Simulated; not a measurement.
# C₆H₆ClF: geometry at several levels, part 2 of 2

Wanted for C₆H₆ClF: geometry at several levels.

Gaussian bases. Earlier steps stand in the parts before.

### 5 Relaxation, LDA/def2-SVP

The input, input.yaml:

```yaml
crystal:
  periodic: [false, false, false]
  atoms:
    - { symbol: Cl, position_ang: [0.01561521, 1.35322822, -3.04814133] }
    - { symbol: F, position_ang: [1.45820454, 0.10552594, -0.39749914] }
    - { symbol: C, position_ang: [0.55353676, -0.28349627, 0.54504179] }
    - { symbol: C, position_ang: [1.03225202, -0.6966852, 1.79161612] }
    - { symbol: C, position_ang: [0.10141984, -1.0973951, 2.76299919] }
    - { symbol: C, position_ang: [-1.27417915, -1.08023162, 2.47990468] }
    - { symbol: C, position_ang: [-1.72375277, -0.65948818, 1.21754883] }
    - { symbol: C, position_ang: [-0.80909155, -0.2546628, 0.23251283] }
    - { symbol: H, position_ang: [0.76490091, 0.90886037, -2.0779685] }
    - { symbol: H, position_ang: [2.11453596, -0.69939688, 1.98483789] }
    - { symbol: H, position_ang: [0.45880222, -1.42563226, 3.75081534] }
    - { symbol: H, position_ang: [-1.99814701, -1.39503643, 3.24600158] }
    - { symbol: H, position_ang: [-2.80055142, -0.64339905, 0.99089576] }
    - { symbol: H, position_ang: [-1.13527557, 0.08403927, -0.76164502] }
basis:
  gaussian: { orbitals: def2-SVP }
hamiltonian:
  xc: lda
relax:
  f_tol: 0.004
  max_steps: 150
```

The run is started by

```sh
$ dft run input.yaml --threads 4 --pin off --max-ram 10240MiB --backend cpu --events-out ev --progress --plain --runs-dir out
```

Output, cut to the lines that bear on the results:

```text
Warning: RAYON_NUM_THREADS=4 ignored (pool sized by the plan → 4); use --threads N
[...]
Functional definition: SPW92
[...]
1639 factors; their error is unknown
[...]
mean field -21432.54590608 eV, -787.6315345471 hartree, gradient 3.5e-5 eV, S^2 0.000000; 0 other end points of the search recorded, 0 dependent functions left out
[...]
reference -21432.54593881 eV, -787.6315357499 hartree; 34, 34 occupied and 112, 112 virtual orbitals, 1639 factors
relax step   1: F+E_penalty+E_count = -21432.54590608 eV  Δ(F+E_penalty+E_count) = +0.000e0 eV  max|allowed force component| = 5.905e-1 eV/Å  Δτ_max = 0.0000 Å  (30 SCF iters, accepted)
[...]
relax step   3: F+E_penalty+E_count = -21432.60077170 eV  Δ(F+E_penalty+E_count) = -6.384e-3 eV  max|allowed force component| = 5.516e-2 eV/Å  Δτ_max = 0.0853 Å  (33 SCF iters, accepted)
[...]
Atom 4 at     0.106273    -1.109779     2.713265 Å, force    -0.000056    -0.001396     0.001535 eV/Å
Atom 5 at    -1.260090    -1.087714     2.434737 Å, force    -0.000992    -0.000570     0.002993 eV/Å
Atom 6 at    -1.710904    -0.625138     1.198920 Å, force    -0.002551     0.000777    -0.002935 eV/Å
Atom 7 at    -0.807113    -0.182688     0.234570 Å, force    -0.001475    -0.000846     0.000939 eV/Å
Atom 8 at     0.755590     0.778170    -1.920542 Å, force    -0.000857     0.000533    -0.001442 eV/Å
Atom 9 at     2.112927    -0.675194     1.948495 Å, force    -0.000549    -0.000403     0.001052 eV/Å
Atom 10 at     0.467640    -1.474953     3.689661 Å, force     0.000117     0.000473    -0.000558 eV/Å
Atom 11 at    -1.983009    -1.435704     3.191354 Å, force     0.000472     0.000040    -0.000432 eV/Å
Atom 12 at    -2.790910    -0.605791     0.974118 Å, force     0.000408     0.000011     0.000126 eV/Å
Atom 13 at    -1.127183     0.190541    -0.755423 Å, force    -0.000416    -0.000184     0.000779 eV/Å
Dipole moment:     0.000124    -0.211642     0.531003 e Å
```

Run time: 15 s. Hardware: 4 threads of Intel Xeon Platinum 8488C (Sapphire Rapids), shared host; peak memory 0.23 GiB.

The steps of the relaxation:

```
step  E - E(step 1) (eV)  largest force component (eV/Å)
   1              0.0000                          0.5905
   2             -0.0485                          0.1869
   3             -0.0549                          0.0552
   4             -0.0552                          0.0220
   5             -0.0554                          0.0104
   6             -0.0555                          0.0252
   7             -0.0557                          0.0346
   8             -0.0557                          0.0185
   9             -0.0557                          0.0063
  10             -0.0557                          0.0030
```

Step 1 is the start.

Before: Bond lengths: F2–C3 1.363 Å, C3–C4 1.398 Å, C4–C5 1.404 Å, C5–C6 1.405 Å, C6–C7 1.405 Å, C3–C8 1.398 Å, C7–C8 1.404 Å, Cl1–H9 1.304 Å, C4–H10 1.099 Å, C5–H11 1.101 Å, C6–H12 1.100 Å, C7–H13 1.101 Å, C8–H14 1.100 Å. Angles (14 of 18 angles, heavy atoms first): F2–C3–C4 118.3°, F2–C3–C8 119.1°, C4–C3–C8 122.6°, C3–C4–C5 118.3°, C4–C5–C6 120.4°, C5–C6–C7 119.9°, C6–C7–C8 120.6°, C3–C8–C7 118.2°, C3–C4–H10 119.6°, C5–C4–H10 122.0°, C4–C5–H11 119.4°, C6–C5–H11 120.2°, C5–C6–H12 120.0°, C7–C6–H12 120.1°.

After: Bond lengths: F2–C3 1.348 Å, C3–C4 1.387 Å, C4–C5 1.393 Å, C5–C6 1.395 Å, C6–C7 1.394 Å, C3–C8 1.388 Å, C7–C8 1.394 Å, Cl1–H9 1.313 Å, C4–H10 1.103 Å, C5–H11 1.103 Å, C6–H12 1.103 Å, C7–H13 1.103 Å, C8–H14 1.105 Å. Angles (14 of 18 angles, heavy atoms first): F2–C3–C4 118.1°, F2–C3–C8 119.1°, C4–C3–C8 122.8°, C3–C4–C5 118.3°, C4–C5–C6 120.4°, C5–C6–C7 119.9°, C6–C7–C8 120.6°, C3–C8–C7 118.0°, C3–C4–H10 119.4°, C5–C4–H10 122.3°, C4–C5–H11 119.4°, C6–C5–H11 120.2°, C5–C6–H12 120.0°, C7–C6–H12 120.1°.

### 6 Relaxation, PBE-D4/def2-SVP

input.yaml, as its differences from that of step 5:

```diff
@@ -20,3 +20,4 @@
 hamiltonian:
-  xc: lda
+  xc: pbe
+  dispersion: d4
 relax:
```

The run is started by

```sh
$ dft run input.yaml --threads 4 --pin off --max-ram 10240MiB --backend cpu --events-out ev --progress --plain --runs-dir out
```

Output, cut to the lines that bear on the results:

```text
Warning: RAYON_NUM_THREADS=4 ignored (pool sized by the plan → 4); use --threads N
[...]
Functional definition: PBE
[...]
1639 factors; their error is unknown
[...]
mean field -21532.91772745 eV, -791.3201309480 hartree, gradient 5.5e-5 eV, S^2 0.000000; 0 other end points of the search recorded, 0 dependent functions left out
[...]
reference -21532.91776250 eV, -791.3201322361 hartree; 34, 34 occupied and 112, 112 virtual orbitals, 1639 factors
relax step   1: F+E_penalty+E_count = -21533.27125753 eV  Δ(F+E_penalty+E_count) = +0.000e0 eV  max|allowed force component| = 2.247e-2 eV/Å  Δτ_max = 0.0000 Å  (32 SCF iters, accepted)
[...]
relax step   7: F+E_penalty+E_count = -21533.27183933 eV  Δ(F+E_penalty+E_count) = -8.597e-6 eV  max|allowed force component| = 1.221e-2 eV/Å  Δτ_max = 0.0050 Å  (34 SCF iters, accepted)
[...]
Atom 4 at     0.103256    -1.129252     2.752471 Å, force    -0.000588     0.000479     0.000212 eV/Å
Atom 5 at    -1.272676    -1.106709     2.471585 Å, force    -0.000448    -0.000050    -0.000360 eV/Å
Atom 6 at    -1.725314    -0.638112     1.227549 Å, force     0.000367    -0.000592     0.001203 eV/Å
Atom 7 at    -0.813875    -0.190341     0.258191 Å, force    -0.000382    -0.000049    -0.000706 eV/Å
Atom 8 at     0.767566     0.854743    -2.102684 Å, force     0.000948     0.000640    -0.000022 eV/Å
Atom 9 at     2.113577    -0.691563     1.987793 Å, force    -0.000167     0.000189    -0.000214 eV/Å
Atom 10 at     0.463445    -1.495356     3.725736 Å, force     0.000547    -0.000192    -0.000175 eV/Å
Atom 11 at    -1.994282    -1.455589     3.224866 Å, force     0.000124     0.000170    -0.000076 eV/Å
Atom 12 at    -2.802209    -0.618231     1.002083 Å, force     0.000080     0.000148    -0.000482 eV/Å
Atom 13 at    -1.142191     0.181129    -0.723348 Å, force     0.000226     0.000363    -0.000098 eV/Å
Dipole moment:    -0.027363    -0.202837     0.501947 e Å
```

Run time: 19 s. Hardware: 4 threads of Intel Xeon Platinum 8488C (Sapphire Rapids), shared host; peak memory 0.23 GiB.

Step by step:

| step | energy from step 1 (eV) | largest force component (eV/Å) |
| --- | --- | --- |
| 1 | 0.0000 | 0.0225 |
| 2 | -0.0001 | 0.0141 |
| 3 | -0.0003 | 0.0142 |
| 4 | -0.0005 | 0.0342 |
| 5 | -0.0005 | 0.0280 |
| 6 | -0.0006 | 0.0186 |
| 7 | -0.0006 | 0.0122 |
| 8 | -0.0006 | 0.0013 |

Step 1 is the start.

Before: Bond lengths: F2–C3 1.363 Å, C3–C4 1.398 Å, C4–C5 1.404 Å, C5–C6 1.405 Å, C6–C7 1.405 Å, C3–C8 1.398 Å, C7–C8 1.404 Å, Cl1–H9 1.304 Å, C4–H10 1.099 Å, C5–H11 1.101 Å, C6–H12 1.100 Å, C7–H13 1.101 Å, C8–H14 1.100 Å. Angles (14 of 18 angles, heavy atoms first): F2–C3–C4 118.3°, F2–C3–C8 119.1°, C4–C3–C8 122.6°, C3–C4–C5 118.3°, C4–C5–C6 120.4°, C5–C6–C7 119.9°, C6–C7–C8 120.6°, C3–C8–C7 118.2°, C3–C4–H10 119.6°, C5–C4–H10 122.0°, C4–C5–H11 119.4°, C6–C5–H11 120.2°, C5–C6–H12 120.0°, C7–C6–H12 120.1°.

After: Bond lengths: F2–C3 1.364 Å, C3–C4 1.398 Å, C4–C5 1.404 Å, C5–C6 1.404 Å, C6–C7 1.404 Å, C3–C8 1.398 Å, C7–C8 1.404 Å, Cl1–H9 1.303 Å, C4–H10 1.099 Å, C5–H11 1.100 Å, C6–H12 1.100 Å, C7–H13 1.100 Å, C8–H14 1.100 Å. Angles (14 of 18 angles, heavy atoms first): F2–C3–C4 118.2°, F2–C3–C8 119.2°, C4–C3–C8 122.7°, C3–C4–C5 118.3°, C4–C5–C6 120.4°, C5–C6–C7 119.9°, C6–C7–C8 120.6°, C3–C8–C7 118.1°, C3–C4–H10 119.6°, C5–C4–H10 122.1°, C4–C5–H11 119.4°, C6–C5–H11 120.2°, C5–C6–H12 120.0°, C7–C6–H12 120.1°.

### 7 The levels compared

```
          level  F2–C3 (Å)  C3–C4 (Å)  C3–C8 (Å)  rotational constants (MHz)  dipole (D)  CPU time
      HF/STO-3G     1.3705     1.3905     1.3905      3862.5, 751.65, 671.91        4.57      48 s
      HF/6-31G*     1.3403     1.3769     1.3767      4101.6, 595.97, 539.18        3.50   3.9 min
   LDA/def2-SVP     1.3480     1.3870     1.3875      3866.3, 778.57, 648.07        2.75      51 s
PBE-D4/def2-SVP     1.3636     1.3978     1.3981      3822.1, 714.19, 601.75        2.60      67 s
```

Constants are for the commonest isotopes at the equilibrium geometry; times are CPU times of the relaxations.

### 8 What came out

The summary covers parts 1 to 2.

```
                quantity    value
F2–C3 at PBE-D4/def2-SVP  1.364 Å
C3–C4 at PBE-D4/def2-SVP  1.398 Å
C3–C8 at PBE-D4/def2-SVP  1.398 Å
```

The F2–C3 distance spreads over 0.030 Å, from HF/6-31G* (shortest) to HF/STO-3G.
